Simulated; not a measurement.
Run this with the DFT code, driven from Python and show what comes out.

`run_energy.py`
```python
"""Single point of C2H9AlGe in a Gaussian basis."""

import argparse

import dft as az
import numpy as np

parser = argparse.ArgumentParser(description="Single point of C2H9AlGe in a Gaussian basis.")
parser.add_argument("--basis", required=True, help="Gaussian basis set")
parser.add_argument("--functional", default="pbe0", help="exchange-correlation functional")
args = parser.parse_args()

system = (
    az.Crystal.molecule()
    .atom("C", (-0.4905, 1.8827, -0.5457))
    .atom("Al", (0.0725, 0.1317, 0.0461))
    .atom("C", (1.6311, -0.0221, 1.2222))
    .atom("Ge", (-1.0413, -1.8578, -0.673))
    .atom("H", (0.2757, 2.4165, -1.1444))
    .atom("H", (-0.8027, 2.5601, 0.3248))
    .atom("H", (-1.4033, 1.8136, -1.204))
    .atom("H", (1.5126, 0.5448, 2.1731))
    .atom("H", (2.5542, 0.4241, 0.769))
    .atom("H", (1.8518, -1.0924, 1.4859))
    .atom("H", (-1.6616, -2.6205, 0.5963))
    .atom("H", (-2.2815, -1.4527, -1.5644))
    .atom("H", (-0.1965, -2.7628, -1.471))
)

calculation = system.calculation().basis(gaussian=args.basis).functional(args.functional).forces()
print(calculation.to_yaml())
r = calculation.session().plan(threads=1).execute().report

print("reference energy %16.6f eV" % r["reference_energy_ev"])
print("total energy     %16.6f eV" % r["free_energy_ev"])
print("occupied orbitals outside the frozen core (up, down):", r["n_occupied"], " frozen:", r["n_frozen"], " virtual:", r["n_virtual"])

symbols = [site.symbol for site in system.cartesian_sites]
forces = np.array(r["forces_ev_ang"])
print("largest force", round(float(np.linalg.norm(forces, axis=1).max()), 4), "eV/A, rms", round(float(np.sqrt((forces ** 2).mean())), 4))

charges = r["charge_distribution"]
print("dipole moment", round(4.803205 * float(np.linalg.norm(charges["dipole_moment_e_ang"])), 3), "D")
print("Mulliken:", [(s, round(q, 3)) for s, q in zip(symbols, charges["mulliken_charges_e"])])
```

`python run_energy.py --basis def2-TZVP` gives:
```text
crystal:
  periodic: [false, false, false]
  atoms:
    - { symbol: C, position_ang: [-0.4905, 1.8827, -0.5457] }
    - { symbol: Al, position_ang: [0.0725, 0.1317, 0.0461] }
    - { symbol: C, position_ang: [1.6311, -0.0221, 1.2222] }
    - { symbol: Ge, position_ang: [-1.0413, -1.8578, -0.673] }
    - { symbol: H, position_ang: [0.2757, 2.4165, -1.1444] }
    - { symbol: H, position_ang: [-0.8027, 2.5601, 0.3248] }
    - { symbol: H, position_ang: [-1.4033, 1.8136, -1.204] }
    - { symbol: H, position_ang: [1.5126, 0.5448, 2.1731] }
    - { symbol: H, position_ang: [2.5542, 0.4241, 0.769] }
    - { symbol: H, position_ang: [1.8518, -1.0924, 1.4859] }
    - { symbol: H, position_ang: [-1.6616, -2.6205, 0.5963] }
    - { symbol: H, position_ang: [-2.2815, -1.4527, -1.5644] }
    - { symbol: H, position_ang: [-0.1965, -2.7628, -1.471] }
basis:
  gaussian:
    orbitals: def2-TZVP
hamiltonian:
  xc: pbe0
output:
  forces: true

reference energy    -65324.058985 eV
total energy        -65324.058985 eV
occupied orbitals outside the frozen core (up, down): [33, 33]  frozen: 0  virtual: [168, 168]
largest force 2.1364 eV/A, rms 0.6712
dipole moment 1.109 D
Mulliken: [('C', -0.608), ('Al', 0.561), ('C', -0.618), ('Ge', -0.192), ('H', 0.142), ('H', 0.138), ('H', 0.147), ('H', 0.14), ('H', 0.139), ('H', 0.144), ('H', -0.003), ('H', -0.005), ('H', 0.014)]
```

What to keep in mind:
- Total energies depend on the basis set; only differences at equal settings carry meaning.
- The geometry is a force-field or estimated start, not a minimum of this method, and the basis set is short of its limit.
- Timing: 11 s on 1 thread of Arm Neoverse V2 (shared host), peak memory 0.6 GiB.
